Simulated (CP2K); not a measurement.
# PBE/DZVP-MOLOPT-SR-GTH (core potential) run of C3H9Ga (trimethylgallium (TMGa))

What is the energy change on altering one bond length of C3H9Ga (trimethylgallium (TMGa)) at PBE/DZVP-MOLOPT-SR-GTH (core potential)? 

Program for the calculation: CP2K 2026.2.

2 further runs of the same task are left out: 2 that didn't finish.

## 1. The system as given

C3H9Ga has 13 atoms, charge 0, and is taken as a singlet. As SMILES, `C[Ga](C)C`. The coordinates come from a PBE0-D4/def2-TZVP relaxation.

Bond lengths: C1–Ga2 1.976 Å, Ga2–C3 1.976 Å, Ga2–C4 1.976 Å, C1–H5 1.092 Å, C1–H6 1.096 Å, C1–H7 1.092 Å, C3–H8 1.092 Å, C3–H9 1.092 Å, C3–H10 1.096 Å, C4–H11 1.092 Å, C4–H12 1.096 Å, C4–H13 1.092 Å. Some angles: C1–Ga2–C3 119.7°, C1–Ga2–C4 120.1°, C3–Ga2–C4 120.1°, Ga2–C1–H5 111.9°, Ga2–C1–H6 109.2°, Ga2–C1–H7 112.2°, Ga2–C3–H8 111.9°, Ga2–C3–H9 112.2°, Ga2–C3–H10 109.2°, Ga2–C4–H11 112.0°.

## 2. A single-point energy at PBE/DZVP-MOLOPT-SR-GTH (core potential)

Contents of run.inp:

```
&FORCE_EVAL
   METHOD QS
   &DFT
      BASIS_SET_FILE_NAME BASIS_MOLOPT
      POTENTIAL_FILE_NAME GTH_POTENTIALS
      CHARGE 0
      MULTIPLICITY 1
      # Quickstep
      &QS
         METHOD GPW
         EPS_DEFAULT 1.0E-10
      &END QS
      &MGRID
         CUTOFF 400
         REL_CUTOFF 50
         NGRIDS 4
      &END MGRID
      &POISSON
         PERIODIC NONE
         POISSON_SOLVER MULTIPOLE
      &END POISSON
      # self-consistent field
      &SCF
         SCF_GUESS ATOMIC
         EPS_SCF 1.0E-06
         MAX_SCF 30
         &OT ON
            MINIMIZER DIIS
            PRECONDITIONER FULL_ALL
         &END OT
         &OUTER_SCF
            EPS_SCF 1.0E-06
            MAX_SCF 8
         &END OUTER_SCF
      &END SCF
      # functional
      &XC
         &XC_FUNCTIONAL PBE
         &END XC_FUNCTIONAL
      &END XC
      &PRINT
         &MOMENTS
            PERIODIC F
            REFERENCE COM
            MAX_MOMENT 1
         &END MOMENTS
         &MO_CUBES
            NLUMO 5
            NHOMO -1
            WRITE_CUBE F
         &END MO_CUBES
         &HIRSHFELD OFF
         &END HIRSHFELD
      &END PRINT
   &END DFT
   # atoms, cell and kinds
   &SUBSYS
      # box in angstrom
      &CELL
         ABC [angstrom] 11.1 11.9 11.3
         PERIODIC NONE
      &END CELL
      &COORD
         UNIT bohr
         C     -0.7305870     3.1421232    -1.8708856
         Ga     0.0584870    -0.0287616    -0.0629846
         C      2.6537424    -0.0322009     2.6221273
         C     -1.8610212    -3.1409516    -0.8184593
         H      0.9372664     4.3379419    -2.0892245
         H     -2.1144146     4.2246717    -0.7759782
         H     -1.5540352     2.7959254    -3.7305272
         H      4.1709090     1.3102227     2.2282517
         H      3.4736001    -1.9032377     2.9110286
         H      1.7839393     0.5414821     4.4110176
         H     -2.4900165    -3.2038228    -2.7827729
         H     -3.5569748    -3.1991174     0.3674761
         H     -0.7709327    -4.8442940    -0.4090879
      &END COORD
      &TOPOLOGY
         &CENTER_COORDINATES
         &END CENTER_COORDINATES
      &END TOPOLOGY
      &KIND C
         BASIS_SET DZVP-MOLOPT-SR-GTH-q4
         POTENTIAL GTH-PBE-q4
      &END KIND
      &KIND Ga
         BASIS_SET DZVP-MOLOPT-SR-GTH-q13
         POTENTIAL GTH-PBE-q13
      &END KIND
      &KIND H
         BASIS_SET DZVP-MOLOPT-SR-GTH-q1
         POTENTIAL GTH-PBE-q1
      &END KIND
   &END SUBSYS
&END FORCE_EVAL

&GLOBAL
   PROJECT_NAME run
   RUN_TYPE ENERGY
   PRINT_LEVEL MEDIUM
&END GLOBAL
```

Launch:

```sh
$ OMP_NUM_THREADS=1 cp2k.psmp run.inp > run.out
```

Output:

```text
CP2K| version string:                                       CP2K version 2026.2
[...]
 GLOBAL| Method name                                                        CP2K
[...]
 GLOBAL| Run type                                                         ENERGY
[...]
 DFT| Spin restricted Kohn-Sham (RKS) calculation                            RKS
 DFT| Multiplicity                                                             1
[...]
 DFT| Charge                                                                   0
[...]
 FUNCTIONAL| PBE:
 QS| Method:                                                                 GPW
[...]
 QS| Density cutoff [a.u.]:                                                200.0
[...]
 QS| Relative density cutoff [a.u.]:                                        25.0
[...]
                             - Atoms:                                         13
[...]
                             - Spherical basis functions:                    109
[...]
 Number of electrons:                                                         34
[...]
     1 OT DIIS     0.15E+00    1.5     0.24749181       -91.3659560503 -9.14E+01
[...]
     5 OT DIIS     0.15E+00    1.7     0.00000035       -96.9724060671 -2.84E-10
  *** SCF run converged in     5 steps ***
[...]
  Overlap energy of the core charge distribution:               0.00000260739296
  Self energy of the core charge distribution:               -149.99320738927406
  Core Hamiltonian energy:                                     46.28538041230938
  Hartree energy:                                              25.39805389515044
  Exchange-correlation energy:                                -18.66263559270010
  Total energy:                                               -96.97240606712138
[...]
                     Mulliken Population Analysis
 #  Atom  Element  Kind  Atomic population                           Net charge
       1     C        1          4.377659                             -0.377659
       2     Ga       2         12.459954                              0.540046
       3     C        1          4.378078                             -0.378078
       4     C        1          4.377447                             -0.377447
       5     H        3          0.934326                              0.065674
       6     H        3          0.933866                              0.066134
       7     H        3          0.934348                              0.065652
       8     H        3          0.934139                              0.065861
       9     H        3          0.934332                              0.065668
      10     H        3          0.933502                              0.066498
      11     H        3          0.934263                              0.065737
      12     H        3          0.933719                              0.066281
[...]
  Dipole moment [Debye]
    X= -0.2753925E-01 Y=  0.1364021E-01 Z=  0.3389934E-01  Total=      0.0457562
[...]
 HOMO - LUMO gap [eV] :    4.916705
 ENERGY| Total FORCE_EVAL ( QS ) energy [hartree]            -96.972406067121383
[...]
```

It took 60 s on 1 thread of Arm Neoverse V2, shared host; peak memory 1 GiB.

## 3. The distorted shape, same level

Contents of run.inp:

```
&GLOBAL
   PROJECT run
   RUN_TYPE ENERGY
   PRINT_LEVEL MEDIUM
&END GLOBAL

&FORCE_EVAL
   METHOD QUICKSTEP
   &DFT
      BASIS_SET_FILE_NAME BASIS_MOLOPT
      POTENTIAL_FILE_NAME GTH_POTENTIALS
      &QS
         METHOD GPW
         EPS_DEFAULT 1.0E-10
      &END QS
      &MGRID
         CUTOFF 400
         REL_CUTOFF 50
         NGRIDS 4
      &END MGRID
      &POISSON
         PERIODIC NONE
         POISSON_SOLVER MULTIPOLE
      &END POISSON
      # SCF settings
      &SCF
         SCF_GUESS ATOMIC
         EPS_SCF 1.0E-06
         MAX_SCF 50
         &OT
            MINIMIZER DIIS
            PRECONDITIONER FULL_ALL
         &END OT
         &OUTER_SCF
            EPS_SCF 1.0E-06
            MAX_SCF 5
         &END OUTER_SCF
      &END SCF
      # exchange and correlation
      &XC
         &XC_FUNCTIONAL PBE
         &END XC_FUNCTIONAL
      &END XC
      # extra output
      &PRINT
         &MOMENTS
            PERIODIC F
            REFERENCE COM
            MAX_MOMENT 1
         &END MOMENTS
         &MO_CUBES
            NLUMO 5
            NHOMO -1
            WRITE_CUBE F
         &END MO_CUBES
         &HIRSHFELD OFF
         &END HIRSHFELD
      &END PRINT
   &END DFT
   &SUBSYS
      # vacuum box
      &CELL
         ABC 11.2 11.9 11.3
         PERIODIC NONE
      &END CELL
      &COORD
         C     -0.251975     1.667358    -1.084177
         Ga     0.165585    -0.010602    -0.127477
         C      1.538935    -0.012422     1.293423
         C     -0.850175    -1.657502    -0.527257
         H      0.630615     2.300158    -1.199717
         H     -0.984265     2.240218    -0.504777
         H     -0.687725     1.484158    -2.068257
         H      2.341785     0.697958     1.084993
         H      1.972785    -1.002532     1.446303
         H      1.078655     0.291158     2.240063
         H     -1.183025    -1.690772    -1.566727
         H     -1.882270    -1.692900     0.194460
         H     -0.273325    -2.558872    -0.310627
      &END COORD
      &TOPOLOGY
         &CENTER_COORDINATES
         &END CENTER_COORDINATES
      &END TOPOLOGY
      &KIND C
         BASIS_SET DZVP-MOLOPT-SR-GTH-q4
         POTENTIAL GTH-PBE-q4
      &END KIND
      &KIND Ga
         BASIS_SET DZVP-MOLOPT-SR-GTH-q13
         POTENTIAL GTH-PBE-q13
      &END KIND
      &KIND H
         BASIS_SET DZVP-MOLOPT-SR-GTH-q1
         POTENTIAL GTH-PBE-q1
      &END KIND
   &END SUBSYS
&END FORCE_EVAL
```

Launch:

```sh
$ OMP_NUM_THREADS=1 cp2k.psmp run.inp > run.out
```

Output, cut to the lines that bear on the results:

```text
CP2K| version string:                                       CP2K version 2026.2
[...]
 GLOBAL| Method name                                                        CP2K
[...]
 GLOBAL| Run type                                                         ENERGY
[...]
 DFT| Spin restricted Kohn-Sham (RKS) calculation                            RKS
 DFT| Multiplicity                                                             1
[...]
 DFT| Charge                                                                   0
[...]
 FUNCTIONAL| PBE:
 QS| Method:                                                                 GPW
[...]
 QS| Density cutoff [a.u.]:                                                200.0
[...]
 QS| Relative density cutoff [a.u.]:                                        25.0
[...]
                             - Atoms:                                         13
[...]
                             - Spherical basis functions:                    109
[...]
 Number of electrons:                                                         34
[...]
     1 OT DIIS     0.15E+00    1.5     0.24559305       -91.3671965172 -9.14E+01
[...]
    44 OT DIIS     0.15E+00    1.7     0.00000096       -96.9608753919 -3.03E-09
  *** SCF run converged in    44 steps ***
[...]
  Overlap energy of the core charge distribution:               0.00000234029574
  Self energy of the core charge distribution:               -149.99320738927406
  Core Hamiltonian energy:                                     46.15373108846786
  Hartree energy:                                              25.49516122393604
  Exchange-correlation energy:                                -18.61656265532078
  Total energy:                                               -96.96087539189523
[...]
                     Mulliken Population Analysis
 #  Atom  Element  Kind  Atomic population                           Net charge
       1     C        1          4.377562                             -0.377562
       2     Ga       2         12.486385                              0.513615
       3     C        1          4.377985                             -0.377985
       4     C        1          4.398413                             -0.398413
[...]
  Dipole moment [Debye]
    X= -0.2335179E-01 Y= -0.4527026E-02 Z=  0.1678958E-01  Total=      0.0291151
[...]
 HOMO - LUMO gap [eV] :    4.914495
 ENERGY| Total FORCE_EVAL ( QS ) energy [hartree]            -96.960875391895229
[...]
```

Run time: 75 s. Hardware: 1 thread of Arm Neoverse V2, shared host; peak memory 1 GiB.

## 4. What came out

Level: PBE/DZVP-MOLOPT-SR-GTH (core potential).

| quantity | value |
| --- | --- |
| first shape: total energy | -96.97241 Eh |
| first shape: dipole moment | 0.05 D |
| first shape: HOMO energy | -6.11 eV |
| first shape: LUMO energy | -1.19 eV |
| first shape: HOMO–LUMO gap | 4.92 eV |
| distorted shape: total energy | -96.96088 Eh |
| distorted shape: dipole moment | 0.03 D |
| distorted shape: HOMO energy | -6.10 eV |
| distorted shape: LUMO energy | -1.19 eV |
| distorted shape: HOMO–LUMO gap | 4.91 eV |
| energy change with the C4–H12 bond stretched from 1.096 to 1.260 Å | 0.314 eV |

**Reading.** With the C4–H12 bond stretched from 1.096 to 1.260 Å the energy rises by 0.31 eV (30.3 kJ/mol). The first shape isn't relaxed at this level, so the change isn't measured from a minimum.
